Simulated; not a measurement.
# SmBAs2: a trial structure relaxed

The task: take a trial cell of SmBAs2 to zero force and stress.

Program: an electronic-structure code. Level of theory: DFT PBE, scalar-relativistic, plane waves, PAW; 4f electrons in the core of a trivalent norm-conserving potential. These are calculated values, not measurements.

### 1 Starting point

The structure is tetragonal, space group P4/mmm (No. 123). Conventional cell: a = 4.302 Å, b = 4.302 Å, c = 4.417 Å, α = 90.00°, β = 90.00°, γ = 90.00°. Around Sm (site symmetry 4/mmm) lie 4 As at 2.15 Å and 2 B at 2.21 Å. B (site symmetry 4/mmm) is surrounded by 2 Sm at 2.21 Å. As (site symmetry mmm) is surrounded by 2 Sm at 2.15 Å.

As a file:

```
Sm B As
1.0
     4.30211    0.00000    0.00000
     0.00000    4.30211    0.00000
     0.00000    0.00000    4.41699
Sm B As
1 1 2
Direct
  0.00000 0.00000 0.50000
  0.00000 0.00000 0.00000
  0.00000 0.50000 0.50000
  0.50000 0.00000 0.50000
```

Recipe of the guess: random cell by space group and Wyckoff sites (P4/mmm, No. 123). The dimensions are guesses.

### 2 A first look at the guess

input.yaml

```yaml
crystal:
  lattice:
    - [4.30210914, 0.0, 0.0]
    - [0.0, 4.30210914, 0.0]
    - [0.0, 0.0, 4.41698894]
  atoms:
    - { symbol: Sm, position: [0.0, 0.0, 0.5] }
    - { symbol: B, position: [0.0, 0.0, 0.0] }
    - { symbol: As, position: [0.0, 0.5, 0.5] }
    - { symbol: As, position: [0.5, 0.0, 0.5] }
basis:
  ecutwfc: 690
kpoints:
  mp_grid: { grid: [4, 4, 4] }
hamiltonian:
  xc: pbe
  pseudopotentials:
    kind: paw
    paw: { Sm: "pseudopotentials/pbe/nc/lanthanide_3plus/Sm.nc.paw" }
scf:
  occupations: { method: gaussian, width: 0.1 }
  lower_state_search: "off"
output:
  forces: true
  stress: true
  eigenvalues: true
```

Launch:

```sh
$ dft run input.yaml --threads 1 --pin off --max-ram 2560MiB --backend cpu --events-out ev --progress --plain --runs-dir out
```

Standard output (excerpt; [...] marks lines left out):

```text
[...]
SCF converged after 8 iterations
Free energy (F): -10944.133891 eV
[...]
E sigma→0 (E₀):  -10944.126709 eV
Entropy (-TS):   -0.014363 eV (-3.591 meV/atom)
Fermi energy:    9.600611 eV
[...]
--- Forces (eV/Å), atoms counted from 1 ---
  atom   1  Sm    -0.00000000     0.00000000     0.00000000
  atom   2  B      0.00000000    -0.00000000     0.00000000
  atom   3  As     0.00000000    -0.00000000     0.00000000
  atom   4  As    -0.00000000    -0.00000000     0.00000000
[...]
--- Stress (GPa, compression-positive) ---
       78.881567       0.000000       0.000000
        0.000000      78.881567       0.000000
        0.000000       0.000000      10.678142
  P = ⅓ Tr σ = 56.1471 GPa (561.471 kbar)
--- Band table (eV; the first three rows and the last of 18) ---
  k-point 0: bands = ["-30.7555", "-26.8962", "-26.7636", "-26.7035", "-26.6772", "-26.6772", "-26.5316", "-26.4363", "-26.4363", "-26.4354", "-26.4259", "-11.6580", "-11.6580", "-10.1583", "-2.4639", "-1.4844", "3.1583", "8.2723", "8.5317", "8.5317", "9.9959", "10.1950", "11.0268", [...]
[...]
```

Run time: 5.8 s. Hardware: 1 thread of Arm Neoverse V1, shared host; peak memory 0.37 GiB.

Read-out: pressure 56.1 GPa, largest force 0.00 eV/Å, gap on this mesh none (metal). A cheap, loose relaxation comes first.

### 3 Coarse relaxation

input.yaml, as its differences from that of step 2:

```diff
@@ -26 +26,6 @@
   eigenvalues: true
+relax:
+  adjacent_minimum: "off"
+  f_tol: 0.04
+  max_steps: 70
+  cell: { stress_tol: 0.4 }
```

Launch:

```sh
$ dft run input.yaml --threads 1 --pin off --max-ram 2560MiB --backend cpu --events-out ev --progress --plain --runs-dir out
```

Standard output:

```text
Warning: RAYON_NUM_THREADS=1 ignored (pool sized by the plan → 1); use --threads N
Sm: read from a norm-conserving record beside PAW files; such a site has no one-centre terms, and under a hybrid no exact exchange with its core (scaled_semilocal), whatever hamiltonian.pseudopotentials.frozen_core_exchange says
Engine: dft, aarch64-unknown-linux-gnu
Pseudopotentials: kind: paw
Pseudopotential: Sm, nc, valence charge 11, recommended cutoff 680.284656 eV (normal), <dir>
Pseudopotential: B, paw, valence charge 3, recommended cutoff 420 eV (normal), B.paw
Pseudopotential: As, paw, valence charge 15, recommended cutoff 420 eV (normal), As.paw
Functional definition: PBE
  parameter kappa = 0.804
  parameter beta = 0.06672455060314922
  exchange = pbe_x(kappa = kappa, mu = beta*pi^2/3)
  correlation = pbe_c(beta = beta)
Crystal: 4 atoms, lattice volume = 81.750 Å³
Basis set: ecut = 690 eV, 3351 PW (Γ), exchange–correlation on 80×80×80 points (8 copies of the dense FFT grid, shifted against one another)
Bands: 27, of which v1, the nominal top of the filled ones, is band 22 counted from 1 (21 counted from 0)
Symmetry: 16 space group operations
Space group: P4/mmm (ITA 123), of the structure as read, at distance tolerance 4.3e-5 Å
k-points: 18 of 64
Non-local potential: Sm, projectors of the file, l = 0: 2, l = 1: 2, l = 2: 2, l = 3: 1
Non-local potential: B, projectors of the file, l = 0: 2, l = 1: 2, l = 2: 1
Non-local potential: As, projectors of the file, l = 0: 2, l = 1: 2, l = 2: 3, l = 3: 1
PAW form: soft (Blöchl's): semilocal exchange-correlation on the pseudo side does not see the compensation charge
PAW one-centre angular grid: B, 110 points (default); XC on 64 Gauss nodes
PAW one-centre angular grid: As, 590 points (default); XC on 64 Gauss nodes
Initial density: superposition of atomic densities (chi_scale 0.1, normalization cell, long waves kept (reshape's long-wave potential 0.00 eV rms))
Initial wavefunctions: pseudopotential atomic-orbital guess
Functional: x = pbe(κ = 0.804, μ = 0.2195149727645171), c = pbe(β = 0.06672455060314922)
SCF iter   1: F=—  HF=-10948.433585 eV  |F-HF|=—  |Δ(HF+E_count)|=         —  Δρ=8.57e-2  dr2=1.55e1  ethr=3.10e-3  ⟨swp⟩=6.9  Hψ=2180  notcnv=0
preconditioner: auto → LDOS  [insulator: Δε(μ)=0.130 eV  Ē_g=7.332 eV  σ=0.100 eV  W_gap=0.56  n_scr=18 (ndim 8)  ℏωp=16.4 eV  f_vac=0.042  D(μ)=2.15/eV (n_scr^D=18)  ε∞_Penn≈6.0  β→1.0]
SCF iter   2: F=—  HF=-10944.879298 eV  |F-HF|=—  |Δ(HF+E_count)|=    3.55e0  Δρ=4.90e-2  dr2=2.90e0  ethr=3.10e-3  ⟨swp⟩=4.2  Hψ=1319  notcnv=0  defer=6
SCF iter   3: F=—  HF=-10944.135102 eV  |F-HF|=—  |Δ(HF+E_count)|=   7.44e-1  Δρ=6.60e-3  dr2=3.62e-2  ethr=3.10e-3  ⟨swp⟩=3.1  Hψ=924  notcnv=0  defer=9
SCF iter   4: F=—  HF=-10944.135782 eV  |F-HF|=—  |Δ(HF+E_count)|=   6.80e-4  Δρ=1.73e-3  dr2=3.13e-3  ethr=8.22e-5  ⟨swp⟩=2.4  Hψ=993  notcnv=0  defer=10
SCF iter   5: F=—  HF=-10944.134011 eV  |F-HF|=—  |Δ(HF+E_count)|=   1.77e-3  Δρ=8.93e-4  dr2=5.72e-4  ethr=7.12e-6  ⟨swp⟩=2.2  Hψ=862  notcnv=0  defer=10
SCF iter   6: F=—  HF=-10944.133886 eV  |F-HF|=—  |Δ(HF+E_count)|=   1.25e-4  Δρ=2.96e-4  dr2=5.78e-5  ethr=1.30e-6  ⟨swp⟩=2.1  Hψ=852  notcnv=0  defer=10
SCF iter   7: F=—  HF=-10944.133890 eV  |F-HF|=—  |Δ(HF+E_count)|=   4.37e-6  Δρ=8.19e-5  dr2=3.52e-6  ethr=1.31e-7  ⟨swp⟩=2.0  Hψ=822  notcnv=0  defer=10
SCF iter   8: F=-10944.133891 eV  HF=-10944.133891 eV  |F-HF|=3.50e-8  |Δ(HF+E_count)|=   6.00e-7  Δρ=1.49e-5  dr2=9.32e-8  ethr=2.27e-10  ⟨swp⟩=8.8  Hψ=3152  notcnv=0
SCF 1 converged in 8 iterations: F = -10944.133891 eV  dr2 = 9.32e-8
relax step   1: F+E_penalty+E_count = -10944.13389081 eV  Δ(F+E_penalty+E_count) = +0.000e0 eV  max|allowed force component| = 9.226e-30 eV/Å  Δτ_max = 0.0000 Å  P = +56.147 GPa  Ω = 81.750 Å³  (8 SCF iters, dr2 threshold 1.00e-7 eV, accepted)
Crystal: 4 atoms, lattice volume = 90.582 Å³
Basis set: ecut = 690 eV, 3759 PW (Γ), exchange–correlation on 80×80×80 points (8 copies of the dense FFT grid, shifted against one another)
Initial density: handed on by an earlier stage of this run
Initial wavefunctions: those handed on with the density
iter 1 solved again at ethr=1.99e-4 eV; its pass at ethr=3.10e-3 eV (dr2=8.74e-2 eV) is discarded
SCF iter   1: F=—  HF=-10947.461185 eV  |F-HF|=—  |Δ(HF+E_count)|=         —  Δρ=6.98e-3  dr2=8.76e-2  ethr=1.99e-4  ⟨swp⟩=1.7  Hψ=2939  notcnv=0
preconditioner: auto → LDOS  [metal: Δε(μ)=0.019 eV  Ē_g=6.793 eV  σ=0.100 eV  W_gap=0.11  n_scr=18 (ndim 8)  ℏωp=15.6 eV  f_vac=0.139  D(μ)=4.21/eV (n_scr^D=32)  β→1.0]
SCF iter   2: F=—  HF=-10947.440390 eV  |F-HF|=—  |Δ(HF+E_count)|=   2.08e-2  Δρ=3.62e-3  dr2=1.15e-2  ethr=1.99e-4  ⟨swp⟩=2.1  Hψ=728  notcnv=0
SCF iter   3: F=—  HF=-10947.440886 eV  |F-HF|=—  |Δ(HF+E_count)|=   4.97e-4  Δρ=9.84e-4  dr2=1.84e-3  ethr=2.61e-5  ⟨swp⟩=2.6  Hψ=805  notcnv=0
SCF iter   4: F=—  HF=-10947.440518 eV  |F-HF|=—  |Δ(HF+E_count)|=   3.68e-4  Δρ=4.89e-4  dr2=4.01e-4  ethr=4.17e-6  ⟨swp⟩=2.2  Hψ=890  notcnv=0
SCF iter   5: F=—  HF=-10947.440425 eV  |F-HF|=—  |Δ(HF+E_count)|=   9.35e-5  Δρ=1.18e-4  dr2=1.70e-5  ethr=9.10e-7  ⟨swp⟩=2.1  Hψ=850  notcnv=0
SCF iter   6: F=—  HF=-10947.440411 eV  |F-HF|=—  |Δ(HF+E_count)|=   1.38e-5  Δρ=3.29e-5  dr2=9.08e-7  ethr=3.87e-8  ⟨swp⟩=2.3  Hψ=874  notcnv=0
SCF iter   7: F=-10947.440411 eV  HF=-10947.440411 eV  |F-HF|=1.34e-8  |Δ(HF+E_count)|=   4.12e-7  Δρ=5.59e-6  dr2=2.02e-8  ethr=9.09e-10  ⟨swp⟩=7.1  Hψ=2130  notcnv=0
SCF 2 converged in 7 iterations: F = -10947.440411 eV  dr2 = 2.02e-8
relax step   2: F+E_penalty+E_count = -10947.44041122 eV  Δ(F+E_penalty+E_count) = -3.307e0 eV  max|allowed force component| = 1.898e-30 eV/Å  Δτ_max = 0.0000 Å  P = +37.437 GPa  Ω = 90.582 Å³  energy of the carried Pulay correction = -1.825e-4 eV  (7 SCF iters, dr2 threshold 4.00e-7 eV, accepted)
Crystal: 4 atoms, lattice volume = 100.348 Å³
Basis set: ecut = 690 eV, 4127 PW (Γ), exchange–correlation on 80×80×80 points (8 copies of the dense FFT grid, shifted against one another)
iter 1 solved again at ethr=4.92e-4 eV; its pass at ethr=3.10e-3 eV (dr2=2.16e-1 eV) is discarded
SCF iter   1: F=—  HF=-10949.833843 eV  |F-HF|=—  |Δ(HF+E_count)|=         —  Δρ=8.73e-3  dr2=2.19e-1  ethr=4.92e-4  ⟨swp⟩=1.6  Hψ=2893  notcnv=0
preconditioner: auto → LDOS  [metal: Δε(μ)=0.028 eV  Ē_g=6.445 eV  σ=0.100 eV  W_gap=0.16  n_scr=26 (ndim 8)  ℏωp=14.8 eV  f_vac=0.154  D(μ)=3.72/eV (n_scr^D=26)  β→1.0]
SCF iter   2: F=—  HF=-10949.792161 eV  |F-HF|=—  |Δ(HF+E_count)|=   4.17e-2  Δρ=3.65e-3  dr2=1.75e-2  ethr=4.92e-4  ⟨swp⟩=2.7  Hψ=743  notcnv=0
SCF iter   3: F=—  HF=-10949.790044 eV  |F-HF|=—  |Δ(HF+E_count)|=   2.12e-3  Δρ=9.99e-4  dr2=2.36e-3  ethr=3.97e-5  ⟨swp⟩=2.7  Hψ=812  notcnv=0  defer=1
SCF iter   4: F=—  HF=-10949.789790 eV  |F-HF|=—  |Δ(HF+E_count)|=   2.53e-4  Δρ=3.28e-4  dr2=1.94e-4  ethr=5.37e-6  ⟨swp⟩=2.7  Hψ=792  notcnv=0  defer=1
SCF iter   5: F=—  HF=-10949.789786 eV  |F-HF|=—  |Δ(HF+E_count)|=   4.37e-6  Δρ=1.26e-4  dr2=2.65e-5  ethr=4.41e-7  ⟨swp⟩=2.7  Hψ=870  notcnv=0  defer=1
SCF iter   6: F=—  HF=-10949.789767 eV  |F-HF|=—  |Δ(HF+E_count)|=   1.90e-5  Δρ=3.34e-5  dr2=9.55e-7  ethr=6.02e-8  ⟨swp⟩=2.2  Hψ=858  notcnv=0  defer=1
SCF iter   7: F=-10949.789768 eV  HF=-10949.789768 eV  |F-HF|=6.41e-9  |Δ(HF+E_count)|=   6.56e-7  Δρ=6.84e-6  dr2=5.36e-8  ethr=9.09e-10  ⟨swp⟩=8.1  Hψ=2406  notcnv=0
the search or the solves at the SCF's close seem to have found levels that the self-consistency loop had missed (the run counts 1). By its estimate they hold under 1e-12 electrons; where the run keeps them, the occupations were computed again with them
SCF 3 converged in 7 iterations: F = -10949.789768 eV  dr2 = 5.36e-8
relax step   3: F+E_penalty+E_count = -10949.78976779 eV  Δ(F+E_penalty+E_count) = -2.349e0 eV  max|allowed force component| = 4.807e-30 eV/Å  Δτ_max = 0.0000 Å  P = +25.060 GPa  Ω = 100.348 Å³  energy of the carried Pulay correction = -3.637e-4 eV  (7 SCF iters, dr2 threshold 4.00e-7 eV, accepted)
[... from here on, the SCF cycles and remarks between the steps are left out ...]
relax step   4: F+E_penalty+E_count = -10951.37474860 eV  Δ(F+E_penalty+E_count) = -1.585e0 eV  max|allowed force component| = 1.753e-28 eV/Å  Δτ_max = 0.0000 Å  P = +14.758 GPa  Ω = 111.588 Å³  energy of the carried Pulay correction = -5.493e-4 eV  (7 SCF iters, dr2 threshold 4.00e-7 eV, accepted)
relax step   5: F+E_penalty+E_count = -10952.34014163 eV  Δ(F+E_penalty+E_count) = -9.654e-1 eV  max|allowed force component| = 4.437e-30 eV/Å  Δτ_max = 0.0000 Å  P = +6.793 GPa  Ω = 125.945 Å³  energy of the carried Pulay correction = -7.554e-4 eV  (7 SCF iters, dr2 threshold 4.00e-7 eV, accepted)
relax step   6: F+E_penalty+E_count = -10952.71112308 eV  Δ(F+E_penalty+E_count) = -3.710e-1 eV  max|allowed force component| = 1.824e-30 eV/Å  Δτ_max = 0.0000 Å  P = +2.052 GPa  Ω = 138.565 Å³  energy of the carried Pulay correction = -9.186e-4 eV  (7 SCF iters, dr2 threshold 4.00e-7 eV, accepted)
relax step   7: F+E_penalty+E_count = -10952.76681526 eV  Δ(F+E_penalty+E_count) = -5.569e-2 eV  max|allowed force component| = 1.893e-29 eV/Å  Δτ_max = 0.0000 Å  P = +0.181 GPa  Ω = 147.001 Å³  energy of the carried Pulay correction = -1.013e-3 eV  (7 SCF iters, dr2 threshold 4.00e-7 eV, accepted)
relax step   8: F+E_penalty+E_count = -10952.92993367 eV  Δ(F+E_penalty+E_count) = -1.631e-1 eV  max|allowed force component| = 1.952e-29 eV/Å  Δτ_max = 0.0000 Å  P = +1.314 GPa  Ω = 147.001 Å³  stress off target by 1.64e0 GPa  SCF on the basis re-selected at this cell (its energy is not comparable with the rows above)  (6 SCF iters)
relax step   9: F+E_penalty+E_count = -10952.95746748 eV  Δ(F+E_penalty+E_count) = -2.753e-2 eV  max|allowed force component| = 2.712e-30 eV/Å  Δτ_max = 0.0000 Å  P = +0.345 GPa  Ω = 152.385 Å³  energy of the carried Pulay correction = -4.913e-5 eV  (6 SCF iters, dr2 threshold 4.00e-7 eV, accepted)
relax step  10: F+E_penalty+E_count = -10952.96010472 eV  Δ(F+E_penalty+E_count) = -2.637e-3 eV  max|allowed force component| = 2.391e-30 eV/Å  Δτ_max = 0.0000 Å  P = +0.027 GPa  Ω = 155.214 Å³  energy of the carried Pulay correction = -8.986e-5 eV  (6 SCF iters, dr2 threshold 4.00e-7 eV, accepted)
iter 1 solved again at ethr=4.41e-8 eV; its pass at ethr=3.10e-3 eV (dr2=1.94e-5 eV) is discarded
SCF iter   1: F=—  HF=-10952.960169 eV  |F-HF|=—  |Δ(HF+E_count)|=         —  Δρ=2.04e-5  dr2=1.73e-7  ethr=4.41e-8  ⟨swp⟩=4.3  Hψ=3572  notcnv=0
preconditioner: auto → LDOS  [metal: Δε(μ)=0.098 eV  Ē_g=5.289 eV  σ=0.100 eV  W_gap=0.48  n_scr=26 (ndim 8)  ℏωp=11.9 eV  f_vac=0.217  D(μ)=4.29/eV (n_scr^D=26)  β→1.0]
SCF iter   2: F=—  HF=-10952.960220 eV  |F-HF|=—  |Δ(HF+E_count)|=   5.04e-5  Δρ=2.00e-6  dr2=6.56e-9  ethr=3.94e-10  ⟨swp⟩=3.1  Hψ=985  notcnv=0
SCF iter   3: F=—  HF=-10952.960220 eV  |F-HF|=—  |Δ(HF+E_count)|=   3.39e-9  Δρ=1.40e-6  dr2=8.58e-9  ethr=5.82e-12  ⟨swp⟩=7.5  Hψ=2245  notcnv=0
SCF iter   4: F=-10952.960220 eV  HF=-10952.960220 eV  |F-HF|=9.64e-11  |Δ(HF+E_count)|=   3.57e-9  Δρ=2.50e-7  dr2=1.81e-10  ethr=5.82e-12  ⟨swp⟩=3.0  Hψ=1912  notcnv=0
SCF 11 converged in 4 iterations: F = -10952.960220 eV  dr2 = 1.81e-10
relax step  11: F+E_penalty+E_count = -10952.96021982 eV  Δ(F+E_penalty+E_count) = -1.151e-4 eV  max|allowed force component| = 7.149e-31 eV/Å  Δτ_max = 0.0000 Å  P = +0.029 GPa  Ω = 155.214 Å³  stress off target by 4.50e-2 GPa  SCF on the basis re-selected at this cell (its energy is not comparable with the rows above)  (4 SCF iters)
basis re-selected at this cell: Δ(F+E_penalty+E_count) = -1.151e-4 eV, ΔP = +0.001 GPa vs the last step (what re-selecting the basis moved, of the pressure what is left beyond the Pulay correction that the steps carried, after the strain that the cell walked since its last selection, with what the two solves' SCF thresholds leave and, on support functions, any second-order correction that the steps lacked; it is no measure of the basis error at this ecutwfc). This SCF's stress stands 4.50e-2 GPa from its target on what of the cell is left free (relax.cell.stress_tol is 4.00e-1 GPa) and its largest allowed force component is 7.15e-31 eV/Å (relax.f_tol is 4.00e-2 eV/Å): within both
SCF converged after 4 iterations
Free energy (F): -10952.960220 eV
Harris-Foulkes:  -10952.960220 eV  (|F-HF|=9.64e-11)
Internal energy: -10952.938748 eV  (E = F + TS)
E sigma→0 (E₀):  -10952.949484 eV
Entropy (-TS):   -0.021472 eV (-5.368 meV/atom)
Fermi energy:    2.680589 eV
--- Per-component energies (eV) ---
  E_band       = -836.405999
  E_kinetic    = 498.289633
  E_local      = -6031.187816  (includes V_loc(G=0)·N_el)
  E_nonlocal   = -1293.083938
  E_hartree    = 2949.224931
  E_xc         = -454.684205
  E_vxc        = -373.087339  (∫ρ·V_xc dr)
  E_paw        = -3747.033064  (= ΣΔE_a)
  E_vpaw       = 464.213508  (= ΣTr[D̂ρ^β])
  E_aug_tail   = -0.000006  (compensation charges beyond the density's cutoff)
  E_ewald      = -2874.464282
  E_smearing   = -0.021472  (= −TS)
  E_closure    = -0.000000  (closes the sum)
  Σ components = -10952.960220   (vs F -10952.960220, Δ=0.00e0)
--- Forces (eV/Å), atoms counted from 1 ---
  atom   1  Sm    -0.00000000     0.00000000     0.00000000
  atom   2  B      0.00000000     0.00000000     0.00000000
  atom   3  As     0.00000000     0.00000000     0.00000000
  atom   4  As     0.00000000     0.00000000     0.00000000
  max |Σ_I F_I| component: 8.87e-31 eV/Å
--- Stress (GPa, compression-positive) ---
        0.044953       0.000000       0.000000
        0.000000       0.044953       0.000000
        0.000000       0.000000      -0.003851
  P = ⅓ Tr σ = 0.0287 GPa (0.287 kbar)
--- Band table (eV; the first three rows and the last of 18) ---
  k-point 0: bands = ["-36.8990", "-32.4393", "-32.4392", "-32.4276", "-32.4276", "-32.3738", "-32.3712", "-32.3132", "-32.3087", "-32.3071", "-32.3071", "-16.5414", "-16.5414", "-16.5367", "-7.2752", "-6.7018", "-2.8924", "1.7633", "1.7633", "2.2068", "3.3134", "3.5347", "3.5347", "4.5440", "4.5440", "4.8569", "5.0628"]
  k-point 1: bands = ["-36.8990", "-32.4393", "-32.4392", "-32.4276", "-32.4276", "-32.3738", "-32.3712", "-32.3132", "-32.3087", "-32.3071", "-32.3071", "-16.5492", "-16.5401", "-16.5401", "-7.2442", "-6.6876", "-2.4964", "1.8481", "1.8599", "1.8599", "3.0430", "3.1566", "3.1566", "3.4310", "3.8645", "3.8645", "5.1045"]
  k-point 2: bands = ["-36.8989", "-32.4393", "-32.4392", "-32.4276", "-32.4276", "-32.3738", "-32.3712", "-32.3132", "-32.3087", "-32.3071", "-32.3071", "-16.5617", "-16.5388", "-16.5388", "-7.2135", "-6.6733", "-1.9510", "1.3752", "2.0486", "2.0486", "2.3603", "2.5977", "2.5977", "2.8060", "3.8012", "3.8012", "5.1476"]
  k-point 17: bands = ["-36.8949", "-32.4396", "-32.4396", "-32.4278", "-32.4274", "-32.3725", "-32.3725", "-32.3146", "-32.3146", "-32.3074", "-32.3068", "-16.5779", "-16.5779", "-16.5576", "-6.3166", "-6.3166", "-1.7587", "0.0255", "0.6332", "0.9401", "0.9809", "0.9809", "1.4893", "4.2584", "4.8925", "4.8925", "7.5832"]
--- Relaxed structure (9 steps of the walk, 9 accepted, 2 SCFs on fresh bases) ---
  F+E_penalty+E_count = -10952.96021982 eV   max|allowed force component| = 7.149e-31 eV/Å   (the final SCF, on the basis selected at the relaxed cell)
  cell:  # Å, volume = 155.2142 Å³
    - [5.523114669568568, -2.0999947457686762e-33, 0.0]
    - [-2.0999947457686762e-33, 5.523114669568568, 0.0]
    - [0.0, 0.0, 5.088191427460415]
  atoms:
    - { symbol: Sm, position: [-3.490189718949922e-35, 4.7290451763984635e-36, 0.5] }
    - { symbol: B, position: [-6.998959537393999e-36, -3.763153239459647e-36, 0.0] }
    - { symbol: As, position: [3.5565862509657975e-35, 0.5, 0.5] }
    - { symbol: As, position: [0.5, -1.4870910514256268e-36, 0.5] }
```

Run time: 72 s. Hardware: 1 thread of Arm Neoverse V1, shared host; peak memory 0.5 GiB.

The steps of the relaxation:

| step | E - E(step 1) (eV/cell) | largest force component (eV/Å) | pressure (GPa) | volume (Å³) |
| --- | --- | --- | --- | --- |
| 1 | 0.0000 | 0.0000 | 56.15 | 81.75 |
| 2 | -3.3065 | 0.0000 | 37.44 | 90.58 |
| 3 | -5.6559 | 0.0000 | 25.06 | 100.35 |
| 4 | -7.2409 | 0.0000 | 14.76 | 111.59 |
| 5 | -8.2063 | 0.0000 | 6.79 | 125.95 |
| 6 | -8.5772 | 0.0000 | 2.05 | 138.57 |
| 7 | -8.6329 | 0.0000 | 0.18 | 147.00 |
| 8 | -8.7960 | 0.0000 | 1.31 | 147.00 |
| 9 | -8.8236 | 0.0000 | 0.35 | 152.39 |
| 10 | -8.8262 | 0.0000 | 0.03 | 155.21 |
| 11 | -8.8263 | 0.0000 | 0.03 | 155.21 |

Step 1 is the start. Steps 8, 11 each repeat the geometry before them on a plane-wave basis chosen anew, so the energy can jump there without any move.

|  | before | after | change |
| --- | --- | --- | --- |
| a (Å) | 4.302 | 5.523 | +28.4 % |
| b (Å) | 4.302 | 5.523 | +28.4 % |
| c (Å) | 4.417 | 5.088 | +15.2 % |
| volume (Å³/atom) | 20.44 | 38.80 | +89.9 % |
| shortest distance (Å) | 2.151 | 2.544 | +18.3 % |
| space group (0.01 Å) | P4/mmm | P4/mmm | same |

Forces and stress were held to the start's 16 operations: a distortion of lower symmetry was not tested.

[end of part 1 of 2]
